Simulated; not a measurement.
# PtPb: the cost of one run

Method: reference: DFT r2SCAN, plane waves, PAW, scalar-relativistic, no spin polarisation.

## 1. The starting structure

The structure is hexagonal, space group P6_3/mmc (No. 194). The conventional cell has a = 4.250 Å, b = 4.250 Å, c = 5.623 Å, α = 90.00°, β = 90.00°, γ = 120.00°. Pt (site symmetry -3m) has 2 Pt at 2.81 Å and 6 Pb at 2.83 Å as nearest neighbours. Pb (site symmetry -6m2) has 6 Pt at 2.83 Å as nearest neighbours.

As a file:

```xyz
4
Lattice="2.1252 3.6810 0.0000 -2.1252 3.6810 0.0000 0.0000 0.0000 5.6231" Properties=species:S:1:pos:R:3 pbc="T T T"
Pt    0.0000    0.0000    0.0000
Pt    0.0000    0.0000    2.8116
Pb    0.0000    2.4540    1.4058
Pb    0.0000    4.9080    4.2173
```

## 2. Reference

input.yaml

```yaml
crystal:
  lattice:
    - [2.125244, 3.681028, 0.0]
    - [-2.125244, 3.681028, 0.0]
    - [0.0, 0.0, 5.623117]
  atoms:
    - { symbol: Pt, position: [0.0, 0.0, 0.0] }
    - { symbol: Pt, position: [0.0, 0.0, 0.5] }
    - { symbol: Pb, position: [0.33333, 0.33334, 0.25] }
    - { symbol: Pb, position: [0.66666, 0.66667, 0.75] }
  symmetry: { tolerance: 0.0003 }
kpoints:
  mp_grid: { grid: [5, 5, 3], shift: [0, 0, 0] }
magnetization:
  spin_polarized: false
scf:
  occupations: { method: fermi_dirac }
hamiltonian:
  pseudopotentials: { kind: paw }
  xc: r2scan
basis:
  ecutwfc: 500
output:
  forces: true
  stress: true
  eigenvalues: true
```

Command:

```sh
dft run input.yaml --threads 1 --pin off --max-ram 2560MiB --backend cpu --events-out ev --progress --plain --runs-dir out
```

What time and memory should one allow on 1 thread of Arm Neoverse V1, shared host?

About 7 s, with a peak of 0.54 GiB.
